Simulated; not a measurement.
# V: one candidate structure, part 3 of 3

Where does V go from the start given, samarium (9R) type (R-3m, No. 166)?

DFT PBE, scalar-relativistic, plane waves, PAW.

### 4 Full relaxation

File input.yaml:

```yaml
crystal:
  lattice:
    - [1.3058555709, 0.7539360654, 7.0243085335]
    - [-1.3058555709, 0.7539360654, 7.0243085335]
    - [0.0, -1.5078721307, 7.0243085335]
  atoms:
    - { symbol: V, position: [0.0, 0.0, 0.0] }
    - { symbol: V, position: [0.2222848286, 0.2222848286, 0.2222848286] }
    - { symbol: V, position: [0.7777151714, 0.7777151714, 0.7777151714] }
basis:
  ecutwfc: 420
kpoints:
  mp_grid: { grid: [18, 18, 18] }
hamiltonian:
  xc: pbe
scf:
  occupations: { method: gaussian, width: 0.1 }
output:
  forces: true
  stress: true
  eigenvalues: true
relax:
  adjacent_minimum: "off"
  f_tol: 0.01
  max_steps: 80
  cell: { stress_tol: 0.05 }
```

Output:

```text
Warning: RAYON_NUM_THREADS=1 ignored (pool sized by the plan → 1); use --threads N
basis.fft_grid_basis auto: the FFT boxes are laid along the combinations [[1, 0, -1], [0, 1, -1], [0, 0, 1]] of the cell's own vectors, 2.612, 2.612 and 7.184 Å long. The dense box has 18×18×50 points. Along the cell's own vectors, as sized, it would have 50×50×50, 7.72 times as many. Of the 12 symmetry operations that the crystal satisfies within crystal.symmetry.tolerance (time reversal apart; of a slab, those that keep its plane) the dense box along the cell's own vectors carries 12, and the one as laid loses 8 of those. basis.fft_grid_basis: typed keeps the cell's own vectors: state it where this run's energies or levels are differenced outside the engine with another run's, or held beside a run that keeps those vectors.
Engine: dft, x86_64-unknown-linux-gnu
Pseudopotentials: kind: paw
Pseudopotential: V, paw, valence charge 13, recommended cutoff 420 eV (normal), V.paw
Functional definition: PBE
  parameter kappa = 0.804
  parameter beta = 0.06672455060314922
  exchange = pbe_x(kappa = kappa, mu = beta*pi^2/3)
  correlation = pbe_c(beta = beta)
Crystal: 3 atoms, lattice volume = 41.494 Å³
Basis set: ecut = 420 eV, 833 PW (Γ), FFT grids on a1−a3, a2−a3, a3, exchange–correlation on 36×36×100 points (8 copies of the dense FFT grid, shifted against one another)
Bands: 24, of which v1, the nominal top of the filled ones, is band 20 counted from 1 (19 counted from 0)
Symmetry: 12 space group operations
Space group: R-3m (ITA 166), of the structure as read, at distance tolerance 3.5e-5 Å
k-points: 580 of 5832
Non-local potential: V, projectors of the file, l = 0: 3, l = 1: 2, l = 2: 3, l = 3: 1
PAW form: soft (Blöchl's): semilocal exchange-correlation on the pseudo side does not see the compensation charge
PAW one-centre angular grid: V, 590 points (default); XC on 64 Gauss nodes
Initial density: superposition of atomic densities (neutral atoms: chi_scale 0, normalization atom), corrected by the library's trained network
Initial wavefunctions: pseudopotential atomic-orbital guess
Functional: x = pbe(κ = 0.804, μ = 0.2195149727645171), c = pbe(β = 0.06672455060314922)
SCF iter   1: F=—  HF=-8736.515112 eV  |F-HF|=—  |Δ(HF+E_count)|=         —  Δρ=6.33e-3  dr2=2.13e-2  ethr=1.77e-3  ⟨swp⟩=3.0  Hψ=43157  notcnv=0
preconditioner: auto → none  [metal: Δε(μ)=0.003 eV  Ē_g=2.868 eV  σ=0.100 eV  W_gap=0.02  n_scr=6 (ndim 8)  ℏωp=22.3 eV  f_vac=0.000  D(μ)=5.01/eV (n_scr^D=58)  sad-step TF]
SCF iter   2: F=—  HF=-8736.513572 eV  |F-HF|=—  |Δ(HF+E_count)|=   1.54e-3  Δρ=3.70e-3  dr2=1.06e-2  ethr=5.47e-5  ⟨swp⟩=1.0  Hψ=18560  notcnv=0
SCF iter   3: F=—  HF=-8736.513045 eV  |F-HF|=—  |Δ(HF+E_count)|=   5.27e-4  Δρ=7.49e-4  dr2=5.82e-4  ethr=2.73e-5  ⟨swp⟩=1.0  Hψ=13862  notcnv=0
SCF iter   4: F=—  HF=-8736.513054 eV  |F-HF|=—  |Δ(HF+E_count)|=   8.75e-6  Δρ=3.53e-4  dr2=3.20e-4  ethr=1.49e-6  ⟨swp⟩=2.1  Hψ=18531  notcnv=0
SCF iter   5: F=—  HF=-8736.513012 eV  |F-HF|=—  |Δ(HF+E_count)|=   4.16e-5  Δρ=1.30e-4  dr2=5.61e-6  ethr=8.22e-7  ⟨swp⟩=2.2  Hψ=18050  notcnv=0
SCF iter   6: F=—  HF=-8736.513020 eV  |F-HF|=—  |Δ(HF+E_count)|=   7.49e-6  Δρ=3.39e-5  dr2=1.01e-6  ethr=1.44e-8  ⟨swp⟩=2.1  Hψ=18857  notcnv=0
SCF iter   7: F=-8736.513020 eV  HF=-8736.513020 eV  |F-HF|=2.13e-8  |Δ(HF+E_count)|=   2.44e-8  Δρ=1.00e-5  dr2=4.63e-8  ethr=2.56e-10  ⟨swp⟩=2.6  Hψ=47371  notcnv=0
SCF 1 converged in 7 iterations: F = -8736.513020 eV  dr2 = 4.63e-8
relax step   1: F+E_penalty+E_count = -8736.51301975 eV  Δ(F+E_penalty+E_count) = +0.000e0 eV  max|allowed force component| = 4.683e-3 eV/Å  Δτ_max = 0.0000 Å  P = +0.165 GPa  Ω = 41.494 Å³  (7 SCF iters, dr2 threshold 1.00e-7 eV, accepted)
Crystal: 3 atoms, lattice volume = 41.511 Å³
Initial density: handed on by an earlier stage of this run
Initial wavefunctions: those handed on with the density
iter 1 solved again at ethr=4.81e-7 eV; its pass at ethr=3.10e-3 eV (dr2=1.88e-4 eV) is discarded
SCF iter   1: F=—  HF=-8736.513227 eV  |F-HF|=—  |Δ(HF+E_count)|=         —  Δρ=4.85e-4  dr2=1.96e-4  ethr=4.81e-7  ⟨swp⟩=2.1  Hψ=69813  notcnv=0
preconditioner: auto → none  [metal: Δε(μ)=0.001 eV  Ē_g=2.874 eV  σ=0.100 eV  W_gap=0.00  n_scr=6 (ndim 8)  ℏωp=22.3 eV  f_vac=0.000  D(μ)=5.10/eV (n_scr^D=58)]
SCF iter   2: F=—  HF=-8736.513221 eV  |F-HF|=—  |Δ(HF+E_count)|=   6.28e-6  Δρ=1.70e-4  dr2=1.08e-5  ethr=4.81e-7  ⟨swp⟩=1.7  Hψ=15700  notcnv=0
SCF iter   3: F=—  HF=-8736.513220 eV  |F-HF|=—  |Δ(HF+E_count)|=   8.27e-7  Δρ=9.64e-5  dr2=2.18e-5  ethr=2.77e-8  ⟨swp⟩=2.0  Hψ=21645  notcnv=0
iter 4 did not close the SCF: its close was put off for the readings that it lacked (scf_convergence_deferred on its scf_iter line)
SCF iter   4: F=-8736.513219 eV  HF=-8736.513219 eV  |F-HF|=1.52e-7  |Δ(HF+E_count)|=   1.45e-6  Δρ=2.98e-5  dr2=2.67e-7  ethr=2.77e-8  ⟨swp⟩=2.1  Hψ=17950  notcnv=0
iter 5 did not close the SCF: its close was put off for the readings that it lacked (scf_convergence_deferred on its scf_iter line)
SCF iter   5: F=-8736.513219 eV  HF=-8736.513219 eV  |F-HF|=1.37e-9  |Δ(HF+E_count)|=   1.30e-8  Δρ=5.08e-6  dr2=4.16e-9  ethr=6.86e-10  ⟨swp⟩=2.0  Hψ=15849  notcnv=0
SCF iter   6: F=-8736.513219 eV  HF=-8736.513219 eV  |F-HF|=4.17e-10  |Δ(HF+E_count)|=  4.31e-10  Δρ=1.78e-6  dr2=9.36e-10  ethr=1.07e-11  ⟨swp⟩=1.2  Hψ=44148  notcnv=0
SCF 2 converged in 6 iterations: F = -8736.513219 eV  dr2 = 9.36e-10
relax step   2: F+E_penalty+E_count = -8736.51321875 eV  Δ(F+E_penalty+E_count) = -1.990e-4 eV  max|allowed force component| = 2.097e-3 eV/Å  Δτ_max = 0.0005 Å  P = +0.095 GPa  Ω = 41.511 Å³  energy of the carried Pulay correction = -5.749e-6 eV  (6 SCF iters, dr2 threshold 3.00e-7 eV, accepted)
Crystal: 3 atoms, lattice volume = 41.548 Å³
iter 1 solved again at ethr=9.21e-7 eV; its pass at ethr=3.10e-3 eV (dr2=3.59e-4 eV) is discarded
SCF iter   1: F=—  HF=-8736.513252 eV  |F-HF|=—  |Δ(HF+E_count)|=         —  Δρ=4.99e-4  dr2=3.63e-4  ethr=9.21e-7  ⟨swp⟩=2.1  Hψ=67449  notcnv=0
preconditioner: auto → none  [metal: Δε(μ)=0.001 eV  Ē_g=2.870 eV  σ=0.100 eV  W_gap=0.01  n_scr=6 (ndim 8)  ℏωp=22.3 eV  f_vac=0.000  D(μ)=5.11/eV (n_scr^D=58)]
SCF iter   2: F=—  HF=-8736.513244 eV  |F-HF|=—  |Δ(HF+E_count)|=   7.98e-6  Δρ=1.97e-4  dr2=4.04e-5  ethr=9.21e-7  ⟨swp⟩=2.1  Hψ=17290  notcnv=0
SCF iter   3: F=—  HF=-8736.513240 eV  |F-HF|=—  |Δ(HF+E_count)|=   3.57e-6  Δρ=1.18e-4  dr2=2.20e-5  ethr=1.04e-7  ⟨swp⟩=2.2  Hψ=19327  notcnv=0
SCF iter   4: F=—  HF=-8736.513239 eV  |F-HF|=—  |Δ(HF+E_count)|=   7.83e-7  Δρ=5.72e-5  dr2=4.42e-6  ethr=5.65e-8  ⟨swp⟩=1.0  Hψ=13920  notcnv=0
SCF iter   5: F=—  HF=-8736.513239 eV  |F-HF|=—  |Δ(HF+E_count)|=   1.85e-7  Δρ=1.34e-5  dr2=1.52e-7  ethr=1.13e-8  ⟨swp⟩=1.0  Hψ=13921  notcnv=0
SCF iter   6: F=-8736.513239 eV  HF=-8736.513239 eV  |F-HF|=5.91e-10  |Δ(HF+E_count)|=  6.82e-10  Δρ=2.49e-6  dr2=1.58e-9  ethr=2.34e-10  ⟨swp⟩=3.4  Hψ=40036  notcnv=0
the search or the solves at the SCF's close seem to have found levels that the self-consistency loop had missed (the run counts 1). By its estimate they hold under 1e-12 electrons; where the run keeps them, the occupations were computed again with them
SCF 3 converged in 6 iterations: F = -8736.513239 eV  dr2 = 1.58e-9
relax step   3: F+E_penalty+E_count = -8736.51323922 eV  Δ(F+E_penalty+E_count) = -2.047e-5 eV  max|allowed force component| = 1.424e-2 eV/Å  Δτ_max = 0.0010 Å  P = -0.055 GPa  Ω = 41.548 Å³  energy of the carried Pulay correction = -2.197e-5 eV  (6 SCF iters, dr2 threshold 9.14e-8 eV, accepted)
Crystal: 3 atoms, lattice volume = 41.534 Å³
iter 1 solved again at ethr=7.88e-7 eV; its pass at ethr=3.10e-3 eV (dr2=3.07e-4 eV) is discarded
SCF iter   1: F=—  HF=-8736.513265 eV  |F-HF|=—  |Δ(HF+E_count)|=         —  Δρ=3.85e-4  dr2=3.07e-4  ethr=7.88e-7  ⟨swp⟩=1.0  Hψ=63951  notcnv=0
preconditioner: auto → none  [metal: Δε(μ)=0.000 eV  Ē_g=2.871 eV  σ=0.100 eV  W_gap=0.00  n_scr=6 (ndim 8)  ℏωp=22.3 eV  f_vac=0.000  D(μ)=5.11/eV (n_scr^D=58)]
SCF iter   2: F=—  HF=-8736.513265 eV  |F-HF|=—  |Δ(HF+E_count)|=   2.18e-7  Δρ=1.61e-4  dr2=2.78e-5  ethr=7.86e-7  ⟨swp⟩=1.8  Hψ=15893  notcnv=0
SCF iter   3: F=—  HF=-8736.513272 eV  |F-HF|=—  |Δ(HF+E_count)|=   6.86e-6  Δρ=1.05e-4  dr2=1.57e-5  ethr=7.12e-8  ⟨swp⟩=2.1  Hψ=18728  notcnv=0
SCF iter   4: F=—  HF=-8736.513261 eV  |F-HF|=—  |Δ(HF+E_count)|=   1.08e-5  Δρ=3.57e-5  dr2=1.60e-6  ethr=4.02e-8  ⟨swp⟩=1.0  Hψ=13920  notcnv=0
SCF iter   5: F=—  HF=-8736.513262 eV  |F-HF|=—  |Δ(HF+E_count)|=   5.02e-7  Δρ=6.71e-6  dr2=3.85e-8  ethr=4.10e-9  ⟨swp⟩=1.0  Hψ=13925  notcnv=0
SCF iter   6: F=-8736.513262 eV  HF=-8736.513262 eV  |F-HF|=2.07e-10  |Δ(HF+E_count)|=  2.69e-10  Δρ=7.39e-7  dr2=2.55e-10  ethr=3.25e-11  ⟨swp⟩=3.3  Hψ=40224  notcnv=0
SCF 4 converged in 6 iterations: F = -8736.513262 eV  dr2 = 2.55e-10
relax step   4: F+E_penalty+E_count = -8736.51326156 eV  Δ(F+E_penalty+E_count) = -2.235e-5 eV  max|allowed force component| = 3.089e-4 eV/Å  Δτ_max = 0.0009 Å  P = -0.000 GPa  Ω = 41.534 Å³  energy of the carried Pulay correction = -1.533e-5 eV  (6 SCF iters, dr2 threshold 1.27e-8 eV, accepted)
Basis set: ecut = 420 eV, 833 PW (Γ), FFT grids on a1−a3, a2−a3, a3, exchange–correlation on 36×36×96 points (8 copies of the dense FFT grid, shifted against one another)
Initial wavefunctions: pseudopotential atomic-orbital guess (no wavefunctions were taken with the density)
iter 1 solved again at ethr=1.57e-8 eV; its pass at ethr=3.10e-3 eV (dr2=6.13e-6 eV) is discarded
SCF iter   1: F=—  HF=-8736.513181 eV  |F-HF|=—  |Δ(HF+E_count)|=         —  Δρ=4.04e-6  dr2=1.01e-9  ethr=1.57e-8  ⟨swp⟩=3.0  Hψ=81164  notcnv=0
preconditioner: auto → none  [metal: Δε(μ)=0.000 eV  Ē_g=2.870 eV  σ=0.100 eV  W_gap=0.00  n_scr=6 (ndim 8)  ℏωp=22.3 eV  f_vac=0.000  D(μ)=5.11/eV (n_scr^D=58)]
SCF iter   2: F=—  HF=-8736.513276 eV  |F-HF|=—  |Δ(HF+E_count)|=   9.45e-5  Δρ=2.05e-6  dr2=3.16e-10  ethr=2.59e-12  ⟨swp⟩=2.0  Hψ=25542  notcnv=0
SCF iter   3: F=—  HF=-8736.513276 eV  |F-HF|=—  |Δ(HF+E_count)|=  7.13e-10  Δρ=7.04e-7  dr2=5.21e-11  ethr=1.00e-12  ⟨swp⟩=2.4  Hψ=21016  notcnv=0
SCF iter   4: F=—  HF=-8736.513276 eV  |F-HF|=—  |Δ(HF+E_count)|=  1.06e-10  Δρ=1.97e-7  dr2=5.23e-11  ethr=1.00e-12  ⟨swp⟩=1.2  Hψ=14875  notcnv=0
iter 5 did not close the SCF: its close was put off for the readings that it lacked (scf_convergence_deferred on its scf_iter line)
SCF iter   5: F=-8736.513276 eV  HF=-8736.513276 eV  |F-HF|=3.64e-12  |Δ(HF+E_count)|=  1.82e-12  Δρ=8.02e-8  dr2=2.88e-12  ethr=1.00e-12  ⟨swp⟩=1.0  Hψ=13920  notcnv=0
iter 6 did not close the SCF: its close was put off for the readings that it lacked (scf_convergence_deferred on its scf_iter line)
SCF iter   6: F=-8736.513276 eV  HF=-8736.513276 eV  |F-HF|=1.82e-12  |Δ(HF+E_count)|=  1.82e-12  Δρ=1.80e-8  dr2=9.73e-14  ethr=1.00e-12  ⟨swp⟩=1.0  Hψ=13920  notcnv=0
iter 7 did not close the SCF: its close was put off for the readings that it lacked (scf_convergence_deferred on its scf_iter line)
SCF iter   7: F=-8736.513276 eV  HF=-8736.513276 eV  |F-HF|=0.00e0  |Δ(HF+E_count)|=  1.82e-12  Δρ=5.93e-9  dr2=6.65e-15  ethr=1.00e-12  ⟨swp⟩=1.0  Hψ=13920  notcnv=0
iter 8 did not close the SCF: its close was put off for the readings that it lacked (scf_convergence_deferred on its scf_iter line)
SCF iter   8: F=-8736.513276 eV  HF=-8736.513276 eV  |F-HF|=1.82e-12  |Δ(HF+E_count)|=    0.00e0  Δρ=8.06e-10  dr2=1.19e-16  ethr=1.00e-12  ⟨swp⟩=1.0  Hψ=13920  notcnv=0
SCF iter   9: F=-8736.513276 eV  HF=-8736.513276 eV  |F-HF|=1.82e-12  |Δ(HF+E_count)|=  1.82e-12  Δρ=2.73e-10  dr2=1.74e-17  ethr=1.00e-12  ⟨swp⟩=1.0  Hψ=30160  notcnv=0
SCF 5 converged in 9 iterations: F = -8736.513276 eV  dr2 = 1.74e-17
relax step   5: F+E_penalty+E_count = -8736.51327597 eV  Δ(F+E_penalty+E_count) = -1.441e-5 eV  max|allowed force component| = 3.074e-4 eV/Å  Δτ_max = 0.0000 Å  P = -0.001 GPa  Ω = 41.534 Å³  stress off target by 1.72e-3 GPa  SCF on the basis re-selected at this cell (its energy is not comparable with the rows above)  (9 SCF iters)
basis re-selected at this cell: Δ(F+E_penalty+E_count) = -1.441e-5 eV, ΔP = -0.000 GPa vs the last step (what re-selecting the basis moved, of the pressure what is left beyond the Pulay correction that the steps carried, after the strain that the cell walked since its last selection, with what the two solves' SCF thresholds leave and, on support functions, any second-order correction that the steps lacked; it is no measure of the basis error at this ecutwfc). The dense FFT grid was sized anew with the basis: this SCF ran on 18×18×48 points, the steps before it on 18×18×50, so part of this shift can come from that change (see relax.cell in the input reference). This SCF's stress stands 1.72e-3 GPa from its target on what of the cell is left free (relax.cell.stress_tol is 5.00e-2 GPa) and its largest allowed force component is 3.07e-4 eV/Å (relax.f_tol is 1.00e-2 eV/Å): within both
SCF converged after 9 iterations
Free energy (F): -8736.513276 eV
Harris-Foulkes:  -8736.513276 eV  (|F-HF|=1.82e-12)
Internal energy: -8736.487731 eV  (E = F + TS)
E sigma→0 (E₀):  -8736.500503 eV
Entropy (-TS):   -0.025545 eV (-8.515 meV/atom)
Fermi energy:    16.326452 eV
--- Per-component energies (eV) ---
  E_band       = -452.074203
  E_kinetic    = 1007.922742
  E_local      = -2752.483722  (includes V_loc(G=0)·N_el)
  E_nonlocal   = -136.246784
  E_hartree    = 1258.581198
  E_xc         = -390.860485
  E_vxc        = -495.463644  (∫ρ·V_xc dr)
  E_paw        = -3338.057255  (= ΣΔE_a)
  E_vpaw       = -592.965976  (= ΣTr[D̂ρ^β])
  E_aug_tail   = 0.000783  (compensation charges beyond the density's cutoff)
  E_ewald      = -4385.344210
  E_smearing   = -0.025545  (= −TS)
  E_closure    = 0.000000  (closes the sum)
  Σ components = -8736.513276   (vs F -8736.513276, Δ=0.00e0)
--- Forces (eV/Å), atoms counted from 1 ---
  atom   1  V     -0.00000000     0.00000000     0.00000000
  atom   2  V      0.00000000    -0.00000000    -0.00030744
  atom   3  V     -0.00000000     0.00000000     0.00030744
  max |Σ_I F_I| component: 2.31e-18 eV/Å
--- Stress (GPa, compression-positive) ---
       -0.000295       0.000000      -0.000000
        0.000000      -0.000295      -0.000000
       -0.000000      -0.000000      -0.001717
  P = ⅓ Tr σ = -0.0008 GPa (-0.008 kbar)
--- Band table (eV; the first three rows and the last of 580) ---
  k-point 0: bands = ["-47.6664", "-47.5829", "-47.5767", "-21.6183", "-21.5994", "-21.1047", "-21.0120", "-21.0120", "-20.9891", "-20.9891", "-20.9485", "-20.9485", "9.4918", "12.2225", "12.2275", "15.4498", "15.4511", "15.8699", "16.6152", "16.6152", "16.7193", "16.7193", "16.9287", "16.9287"]
  k-point 1: bands = ["-47.6610", "-47.5793", "-47.5719", "-21.6179", "-21.5894", "-21.1058", "-21.0366", "-21.0183", "-21.0127", "-20.9953", "-20.9744", "-20.9531", "9.6023", "12.2596", "12.3788", "15.3676", "15.4041", "15.9006", "16.5433", "16.6714", "16.6861", "16.7935", "16.8839", "16.9979"]
  k-point 2: bands = ["-47.6454", "-47.5684", "-47.5588", "-21.6110", "-21.5675", "-21.1137", "-21.1033", "-21.0791", "-21.0477", "-21.0363", "-21.0131", "-20.9668", "9.9257", "12.4610", "12.7065", "15.1930", "15.2504", "15.9535", "16.3472", "16.5685", "16.7690", "16.8919", "17.0106", "17.1971"]
  k-point 579: bands = ["-47.6414", "-47.6339", "-47.5507", "-21.7715", "-21.2869", "-21.2644", "-21.0193", "-21.0193", "-20.9725", "-20.9725", "-20.9578", "-20.9578", "10.3607", "10.3625", "12.9248", "15.5669", "15.5899", "16.2551", "16.6142", "16.6142", "16.7572", "16.7572", "16.8719", "16.8719"]
--- Relaxed structure (4 steps of the walk, 4 accepted, 1 SCFs on fresh bases) ---
  F+E_penalty+E_count = -8736.51327597 eV   max|allowed force component| = 3.074e-4 eV/Å   (the final SCF, on the basis selected at the relaxed cell)
  cell:  # Å, volume = 41.5343 Å³
    - [1.308091719190954, 0.7552271062162429, 7.0071308758137505]
    - [-1.308091719190954, 0.7552271062162429, 7.0071308758137505]
    - [-2.677293011857943e-34, -1.5104542123826092, 7.007130875819126]
  atoms:
    - { symbol: V, position: [-1.715000237804331e-21, -1.7150002378043227e-21, -1.715000237817607e-21] }
    - { symbol: V, position: [0.22226497958479458, 0.22226497958479458, 0.22226497958479455] }
    - { symbol: V, position: [0.7777350204152054, 0.7777350204152054, 0.7777350204152053] }
```

Wall time 67 s (1 thread of an x86-64 CPU, shared host); peak memory 0.79 GiB.

The steps of the relaxation:

```
step  E - E(step 1) (eV/cell)  largest force component (eV/Å)  pressure (GPa)  volume (Å³)
   1                   0.0000                          0.0047            0.16        41.49
   2                  -0.0002                          0.0021            0.10        41.51
   3                  -0.0002                          0.0142           -0.06        41.55
   4                  -0.0002                          0.0003            0.00        41.53
   5                  -0.0003                          0.0003            0.00        41.53
```

Step 1 is the start. Step 5 repeats the geometry before it on a plane-wave basis chosen anew for that cell, so its energy need not be comparable with the rows above.

Lengths and angles in the start's conventional setting:

|  | before | after | change |
| --- | --- | --- | --- |
| a (Å) | 2.612 | 2.616 | +0.2 % |
| b (Å) | 2.612 | 2.616 | +0.2 % |
| c (Å) | 21.073 | 21.021 | -0.2 % |
| volume (Å³/atom) | 13.83 | 13.84 | +0.1 % |
| shortest distance (Å) | 2.612 | 2.616 | +0.2 % |
| space group (0.01 Å) | R-3m | R-3m | same |

Forces and stress were held to the start's 12 operations: a distortion of lower symmetry was not tested.

### 5 Results

What follows sums up all 3 parts. Changes of volume or cell count from the first structure of part 1.

```
           quantity                                                                        value
cell (conventional)  a = 2.616 Å, b = 2.616 Å, c = 21.021 Å, α = 90.00°, β = 90.00°, γ = 120.00°
        space group                                                               R-3m (No. 166)
             volume                                                                13.84 Å³/atom
    gap on the mesh                                                                 none (metal)
```

**Reading.** The space group stayed R-3m, and from the first guess the volume went from 16.12 to 13.84 Å³/atom.
